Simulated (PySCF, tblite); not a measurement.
**C₂H₆GeO₂Se: geometry, infrared bands and NMR shifts**

Aim: predict the infrared bands and NMR shifts of C₂H₆GeO₂Se (`O=CO[CH2][GeH2][SeH]`).

Programs: tblite 0.8.0 and PySCF 2.14.0, with density-fitted response routines of our own. Each step states its level of theory. These are calculated values for one molecule in the gas phase, unless marked as measured. Atoms count from 0, in the outputs and in this text.

### 1 The molecule as given

12 atoms, charge 0, multiplicity 1; geometry from: force field or distance geometry start.

Bonds of the start (Å): O0–C1 1.26, C1–O2 1.38, O2–C3 1.41, C3–Ge4 1.96, Ge4–Se5 2.39, C1–H6 1.08, C3–H7 1.09, C3–H8 1.12, Ge4–H9 1.55, Ge4–H10 1.52, Se5–H11 1.54.

### 2 Geometry optimisation with GFN2-xTB

Job settings and geometry (Å):

```
{"job": {"kind": "relax", "xc": "GFN2-xTB", "basis": "xTB"}, "charge": 0, "multiplicity": 1}
O     -1.792200    -0.412900     1.260700
C     -1.798000     0.621200     0.537200
O     -1.084600     0.729600    -0.641700
C     -0.350500    -0.398400    -1.057100
Ge     0.934000    -0.729200     0.387300
Se     2.819100     0.554000    -0.313600
H     -2.361100     1.479300     0.859800
H      0.211900    -0.193300    -1.973600
H     -1.015100    -1.286800    -1.168500
H      1.438200    -2.191600     0.401000
H      0.471400    -0.213600     1.743100
H      2.528100     2.041000    -0.060700
```

On the command line:

```
OMP_NUM_THREADS=1 python probes_run.py task.json out
```

One launch serves the whole session: the jobs run in the order shown.

The log of the run:

```text
step      E/eV     max force
  0    -559.59726    4.139
  1    -559.80021    4.512
  2    -559.94529    0.782
  3    -559.99983    0.640
  4    -560.08009    0.750
  5    -560.10480    0.684
  6    -560.14628    0.437
  7    -560.15808    0.332
  8    -560.17978    0.409
  9    -560.19295    0.384
 10    -560.20659    0.250
 11    -560.21339    0.197
 12    -560.21805    0.190
 13    -560.22338    0.193
 14    -560.22749    0.177
 15    -560.22964    0.111
 16    -560.23103    0.097
 17    -560.23249    0.109
 18    -560.23445    0.157
 19    -560.23658    0.150
 20    -560.23831    0.104
 21    -560.23943    0.081
 22    -560.24020    0.067
 23    -560.24075    0.054
 24    -560.24121    0.058
 25    -560.24174    0.072
 26    -560.24237    0.074
 27    -560.24298    0.061
 28    -560.24343    0.053
 29    -560.24384    0.061
 30    -560.24442    0.095
 31    -560.24531    0.110
 32    -560.24637    0.093
 33    -560.24730    0.074
 34    -560.24804    0.091
 35    -560.24872    0.108
 36    -560.24936    0.096
 37    -560.24985    0.058
 38    -560.25014    0.040
 39    -560.25035    0.038
 40    -560.25058    0.046
 41    -560.25082    0.040
 42    -560.25102    0.038
 43    -560.25117    0.035
 44    -560.25132    0.031
 45    -560.25148    0.042
 46    -560.25164    0.038
 47    -560.25178    0.033
 48    -560.25188    0.028
 49    -560.25200    0.029
 50    -560.25221    0.047
 51    -560.25259    0.068
 52    -560.25322    0.077
 53    -560.25400    0.081
 54    -560.25484    0.082
 55    -560.25574    0.073
 56    -560.25657    0.127
 57    -560.25755    0.132
 58    -560.25897    0.169
 59    -560.26377    0.323
 60    -560.26815    0.364
 61    -560.27279    0.754
 62    -560.29726    0.536
 63    -560.32797    0.484
 64    -560.33719    0.430
 65    -560.34132    0.401
 66    -560.34562    0.168
 67    -560.34737    0.165
 68    -560.35278    0.158
 69    -560.36538    0.325
 70    -560.37259    0.460
 71    -560.38232    0.395
 72    -560.39459    0.228
 73    -560.40042    0.193
 74    -560.40447    0.197
 75    -560.40915    0.318
 76    -560.41195    0.267
 77    -560.41385    0.171
 78    -560.41567    0.119
 79    -560.41768    0.140
 80    -560.41965    0.195
 81    -560.42133    0.157
 82    -560.42224    0.065
 83    -560.42273    0.048
 84    -560.42301    0.047
 85    -560.42320    0.039
 86    -560.42336    0.035
 87    -560.42351    0.032
 88    -560.42364    0.032
 89    -560.42376    0.031
 90    -560.42389    0.036
 91    -560.42406    0.035
 92    -560.42419    0.025
 93    -560.42425    0.012
 94    -560.42426    0.005
```

Step by step: (not every step is listed)

| step | energy from step 0 (eV) | largest force (eV/Å) |
| --- | --- | --- |
| 0 | 0.0000 | 4.1391 |
| 1 | -0.2029 | 4.5118 |
| 2 | -0.3480 | 0.7823 |
| 3 | -0.4026 | 0.6402 |
| 4 | -0.4828 | 0.7495 |
| 5 | -0.5075 | 0.6841 |
| 6 | -0.5490 | 0.4373 |
| 7 | -0.5608 | 0.3320 |
| 8 | -0.5825 | 0.4088 |
| 16 | -0.6338 | 0.0967 |
| 24 | -0.6440 | 0.0584 |
| 32 | -0.6491 | 0.0930 |
| 40 | -0.6533 | 0.0462 |
| 48 | -0.6546 | 0.0275 |
| 56 | -0.6593 | 0.1272 |
| 64 | -0.7399 | 0.4301 |
| 72 | -0.7973 | 0.2278 |
| 80 | -0.8224 | 0.1954 |
| 88 | -0.8264 | 0.0324 |
| 89 | -0.8265 | 0.0312 |
| 90 | -0.8266 | 0.0359 |
| 91 | -0.8268 | 0.0347 |
| 92 | -0.8269 | 0.0248 |
| 93 | -0.8270 | 0.0122 |
| 94 | -0.8270 | 0.0054 |

Close pairs (by a distance rule), those that changed most:

| bond | before (Å) | after (Å) | change (Å) |
| --- | --- | --- | --- |
| Se5–H11 | 1.536 | 1.436 | -0.100 |
| C1–O2 | 1.382 | 1.301 | -0.081 |
| C3–Ge4 | 1.961 | 2.021 | +0.060 |
| O0–C1 | 1.262 | 1.203 | -0.059 |
| Ge4–H9 | 1.547 | 1.497 | -0.050 |
| C1–H6 | 1.076 | 1.100 | +0.024 |
| Ge4–Se5 | 2.386 | 2.366 | -0.020 |
| C3–H8 | 1.115 | 1.095 | -0.020 |

The final coordinates are the input of the step that follows.

### 3 Infrared spectrum with GFN2-xTB

Job settings and geometry (Å):

```
{"job": {"kind": "ir", "xc": "GFN2-xTB", "basis": "xTB"}, "charge": 0, "multiplicity": 1}
O     -1.507949    -0.621957     1.287392
C     -2.065424     0.127575     0.529382
O     -1.582490     0.577418    -0.592252
C     -0.288208     0.113054    -0.967144
Ge     0.920941    -0.405543     0.566526
Se     3.074933    -0.328835    -0.408796
H     -3.071900     0.534629     0.707345
H      0.155353     0.914993    -1.560237
H     -0.410412    -0.756882    -1.621142
H      0.817540    -1.825900     1.029308
H      0.900098     0.592047     1.697689
H      3.058717     1.078713    -0.694100
```

The log of the run:

```text
mode    cm-1     km/mol
  1      51.9      2.93
  2      69.5      3.65
  3      88.8      2.62
  4     125.0     20.64
  5     167.9     32.31
  6     242.1     69.33
  7     317.0      5.37
  8     373.3     26.40
  9     379.6     53.79
 10     533.1     10.77
 11     552.9     39.46
 12     655.6    145.01
 13     698.8    140.09
 14     743.9     81.36
 15     773.7    188.21
 16     809.0    107.09
 17     932.3      6.08
 18     959.5     15.27
 19    1169.0     54.67
 20    1180.3     36.76
 21    1262.7     62.48
 22    1330.4     19.63
 23    1428.4      4.42
 24    1732.2    402.96
 25    1905.9    255.65
 26    2019.2    198.57
 27    2068.9    517.62
 28    2865.8     70.41
 29    2910.9     19.40
 30    2963.1     17.37
```

The strongest bands and the atoms that carry them (share of the mass-weighted mode):

| cm⁻¹ | km/mol | atoms |
| --- | --- | --- |
| 656 | 145.0 | H10 70 % |
| 699 | 140.1 | H9 50 %, H10 24 % |
| 774 | 188.2 | H9 61 %, H10 31 % |
| 809 | 107.1 | O2 28 %, C1 27 %, C3 15 %, O0 15 % |
| 1732 | 403.0 | C1 60 %, O0 37 % |
| 1906 | 255.7 | H10 86 %, H9 13 % |
| 2019 | 198.6 | H9 82 %, H10 12 % |
| 2069 | 517.6 | H11 94 % |

### 4 NMR shieldings: PBE0/pcSseg-1

The job, as its differences from that of step 3:

```diff
@@ -1,2 +1,2 @@
-{"job": {"kind": "ir", "xc": "GFN2-xTB", "basis": "xTB"}, "charge": 0, "multiplicity": 1}
+{"job": {"kind": "nmr", "xc": "PBE0", "basis": "pcSseg-1"}, "charge": 0, "multiplicity": 1}
 O     -1.507949    -0.621957     1.287392
```

Method: GIAO PBE0/pcSseg-1 NMR shielding, non-relativistic, gas phase.

The log of the run:

```text
coarse grid: 50304 points
cycle   1  E = -4707.3809062163  dE = -7.911e-01  |g| = 1.324e+00  |ddm| = 3.323e+00
cycle   2  E = -4707.0941463937  dE =  2.868e-01  |g| = 1.710e+00  |ddm| = 1.522e+00
cycle   3  E = -4707.5094846292  dE = -4.153e-01  |g| = 4.841e-01  |ddm| = 1.174e+00
cycle   4  E = -4707.5469315974  dE = -3.745e-02  |g| = 1.601e-01  |ddm| = 3.303e-01
cycle   5  E = -4707.5506743615  dE = -3.743e-03  |g| = 4.174e-02  |ddm| = 1.067e-01
cycle   6  E = -4707.5509392411  dE = -2.649e-04  |g| = 1.027e-02  |ddm| = 2.678e-02
cycle   7  E = -4707.5509515457  dE = -1.230e-05  |g| = 2.092e-03  |ddm| = 6.298e-03
cycle   8  E = -4707.5509520181  dE = -4.724e-07  |g| = 4.543e-04  |ddm| = 1.637e-03
final grid: 103176 points
cycle   9  E = -4707.5508845054  dE = -5.803e-09  |g| = 6.785e-04  |ddm| = 1.657e-03
cycle  10  E = -4707.5508843437  dE =  1.617e-07  |g| = 1.191e-03  |ddm| = 1.429e-03
cycle  11  E = -4707.5508845830  dE = -2.392e-07  |g| = 1.819e-04  |ddm| = 8.070e-04
cycle  12  E = -4707.5508845893  dE = -6.296e-09  |g| = 1.944e-05  |ddm| = 1.554e-04
cycle  13  E = -4707.5508845893  dE = -6.366e-11  |g| = 4.311e-06  |ddm| = 1.534e-05
converged SCF energy = -4707.5508845893

GIAO shielding tensors (ppm)
atom      isotropic    diamagn.    paramagn.     s11        s22        s33       span
  0 O      -82.718     403.515    -486.233   -347.797   -192.379    292.022    639.819
  1 C       16.826     248.441    -231.616    -77.258     50.791     76.944    154.203
  2 O      124.127     397.641    -273.515    -45.498    182.863    235.015    280.514
  3 C      125.436     251.439    -126.003     90.820    104.086    181.403     90.582
  4 Ge    1451.844    2755.145   -1303.301   1331.729   1475.880   1547.924    216.196
  5 Se    2212.216    2999.760    -787.544   2008.945   2083.359   2544.345    535.400
  6 H       23.725      25.935      -2.211     19.121     23.288     28.766      9.646
  7 H       27.889      31.288      -3.399     22.757     29.891     31.020      8.263
  8 H       27.646      30.562      -2.916     22.388     28.377     32.173      9.785
  9 H       26.215      28.979      -2.764     18.273     22.769     37.604     19.331
 10 H       26.254      29.322      -3.068     17.945     23.708     37.108     19.163
 11 H       32.070      30.670       1.400     21.632     27.054     47.523     25.891
```

Wall time 45 s (1 thread of Arm Neoverse N1, shared host); peak memory 0.77 GiB.

Shifts follow as δ = σ(reference) − σ, with reference shieldings (ppm) from runs at the same level and on the same kind of geometry: ¹H TMS 31.72, ¹³C TMS 186.9, ¹⁷O H2O 336.1, ⁷⁷Se Me2Se 1758, ⁷³Ge GeMe4 1331. The references are single molecules in the gas phase, so shifts against H2O, NH3, PH3, H3PO4 or CFCl3 are not on the usual liquid scales and can be off by tens of ppm. Atoms listed in one row are averaged.

| atoms | environment | σ (ppm) | δ (ppm) |
| --- | --- | --- | --- |
| C1 | ester carbonyl carbon | 16.8 | 170.1 |
| C3 | sp3 CH2 bonded to Ge and O | 125.4 | 61.5 |
| H6 | hydrogen on an ester carbonyl carbon | 23.72 | 7.99 |
| H9, H10 | hydrogen on a germanium bonded to C, Se | 26.23 | 5.48 |
| H7, H8 | hydrogen on an sp3 CH2 bonded to Ge and O | 27.77 | 3.95 |
| H11 | hydrogen on a selenium bonded to Ge | 32.07 | -0.35 |
| O0 | ester carbonyl oxygen | -82.7 | 418.8 |
| O2 | ester alkoxy oxygen | 124.1 | 212.0 |
| Ge4 | germanium bonded to C, Se, 2 H | 1452 | -121 |
| Se5 | selenium bonded to Ge, H | 2212 | -454 |

Charges from the same density, by scheme (e):

| atoms | Mulliken | IAO | Hirshfeld | ESP fit |
| --- | --- | --- | --- | --- |
| O0 | -0.44 | -0.44 | -0.21 | -0.53 |
| C1 | 0.47 | 0.41 | 0.19 | 0.71 |
| O2 | -0.41 | -0.30 | -0.09 | -0.41 |
| C3 | -0.19 | -0.32 | -0.08 | 0.11 |
| Ge4 | 0.35 | 0.54 | 0.28 | 0.14 |
| Se5 | -0.38 | -0.27 | -0.14 | -0.34 |

Mayer bond orders: O0–C1 1.83, C1–O2 1.19, O2–C3 0.81, C3–Ge4 0.89, Ge4–Se5 0.94.

### 5 What came out

| quantity | value |
| --- | --- |
| strongest single infrared mode (GFN2-xTB) | 2069 cm⁻¹, 518 km/mol |
| zero-point energy (GFN2-xTB) | 44.8 kcal/mol |
| ¹³C shifts against TMS (PBE0/pcSseg-1) | 170.1, 61.5 ppm |
| ¹H shifts against TMS (PBE0/pcSseg-1, means over atoms taken as alike) | 7.99, 5.48, 3.95, -0.35 ppm |
| ¹⁷O shifts against H2O (PBE0/pcSseg-1) | 418.8, 212.0 ppm |
| ⁷³Ge shifts against GeMe4 (PBE0/pcSseg-1) | -121 ppm |
| ⁷⁷Se shifts against Me2Se (PBE0/pcSseg-1) | -454 ppm |

In words: Relaxing lowered the energy by 0.827 eV in 94 steps; the close pair that moved most is Se5–H11, from 1.536 to 1.436 Å. All 30 modes are real, so the xTB geometry is a minimum. The strongest single mode, at 2069 cm⁻¹, moves mainly H11. Unscaled tight-binding wavenumbers are off by several per cent, some by more. Its intensities can rank the bands wrongly. C1 (ester carbonyl carbon) lies farthest downfield among carbon, at 170.1 ppm; it is a carbonyl in resonance with an O or N lone pair, the region of acids, esters and amides. At PBE0/pcSseg-1: The widest tensor belongs to O0: span 640 ppm, with a paramagnetic part of -486 ppm. Spin-orbit coupling is left out, which matters for shieldings and couplings at and beside the heavy atoms.
